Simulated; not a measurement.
Write a Python script for the DFT code, driven from Python that makes energies of removing a hydrogen of C2H8AlN, SMILES C=[CH][AlH2-][NH3+]. Level of theory (for the species named): B3LYP, 6-31G* basis, multiplicity 1.

```tsv
atom	x (Å)	y (Å)	z (Å)
C	2.3094	0.4211	0.3673
C	0.9929	0.5062	0.5561
Al	-0.2770	-0.4884	-0.5804
N	-2.0621	-0.1172	-0.0110
H	2.7225	-0.2007	-0.4210
H	2.9862	0.9786	1.0066
H	0.5984	1.1330	1.3493
H	-0.0976	-0.0341	-2.1004
H	0.0085	-2.0539	-0.4515
H	-2.1855	-0.4106	0.9837
H	-2.7412	-0.6400	-0.6078
H	-2.2546	0.9061	-0.0911
```

`bde_c2h8aln.py`:
```python
"""Cost of removing each kind of hydrogen from C2H8AlN, fragments frozen."""

import dft as az


def total_energy(molecule, charge=0, unpaired=0):
    calc = (
        molecule.calculation()
        .basis(gaussian="6-31G*")
        .functional("b3lyp")
    )
    if charge:
        calc = calc.charge(charge)
    if unpaired:
        calc = calc.spin("collinear", total=unpaired)
    report = calc.run(threads=1).report
    if report["published_state_doubts"]:
        print("  doubts:", report["published_state_doubts"])
    return report["free_energy_ev"]

GEOMETRY = """
C     2.30940    0.42110    0.36730
C     0.99290    0.50620    0.55610
Al   -0.27700   -0.48840   -0.58040
N    -2.06210   -0.11720   -0.01100
H     2.72250   -0.20070   -0.42100
H     2.98620    0.97860    1.00660
H     0.59840    1.13300    1.34930
H    -0.09760   -0.03410   -2.10040
H     0.00850   -2.05390   -0.45150
H    -2.18550   -0.41060    0.98370
H    -2.74120   -0.64000   -0.60780
H    -2.25460    0.90610   -0.09110
"""

def without(molecule, index):
    rest = az.Crystal.molecule()
    for i, site in enumerate(molecule.cartesian_sites):
        if i != index:
            rest = rest.atom(site.symbol, site.position_ang)
    return rest


def main() -> None:
    geometry = az.Crystal.molecule()
    for line in GEOMETRY.strip().splitlines():
        symbol, *xyz = line.split()
        geometry = geometry.atom(symbol, [float(v) for v in xyz])

    whole = total_energy(geometry, 0)
    hydrogen = total_energy(az.Crystal.molecule().atom("H", (0, 0, 0)), 0, 1)
    print(f"E(molecule) = {whole:.5f} eV, E(H) = {hydrogen:.5f} eV")
    for index in [5, 6, 8]:
        radical = total_energy(without(geometry, index), 0, 1)
        print(f"H{index}: homolysis {23.060548 * (radical + hydrogen - whole):.1f} kcal/mol")
        anion = total_energy(without(geometry, index), -1)
        print(f"H{index}: loss of a proton {23.060548 * (anion - whole):.1f} kcal/mol")


if __name__ == "__main__":
    main()
```

`python bde_c2h8aln.py` gives:
```text
E(molecule) = -10290.93058 eV, E(H) = -13.61312 eV
H5: homolysis 111.1 kcal/mol
H5: loss of a proton 441.2 kcal/mol
H6: homolysis 103.3 kcal/mol
H6: loss of a proton 434.2 kcal/mol
H8: homolysis 87.9 kcal/mol
H8: loss of a proton 421.2 kcal/mol
```

Notes:
- Total energies depend on the basis set; only differences at equal settings carry meaning.
- The geometry is a force-field or estimated start, not a minimum of this method, and the basis set is short of its limit. All parts are taken at fixed geometry, without zero-point energy.
- b3lyp holds the VWN-RPA fit, as in Gaussian; the form of ORCA and Turbomole is b3lyp5.
- Anions want diffuse functions, which this basis lacks.
- Hardware and time: 24 s on 1 thread of Arm Neoverse V2, on a shared host, peak memory 0.25 GiB.
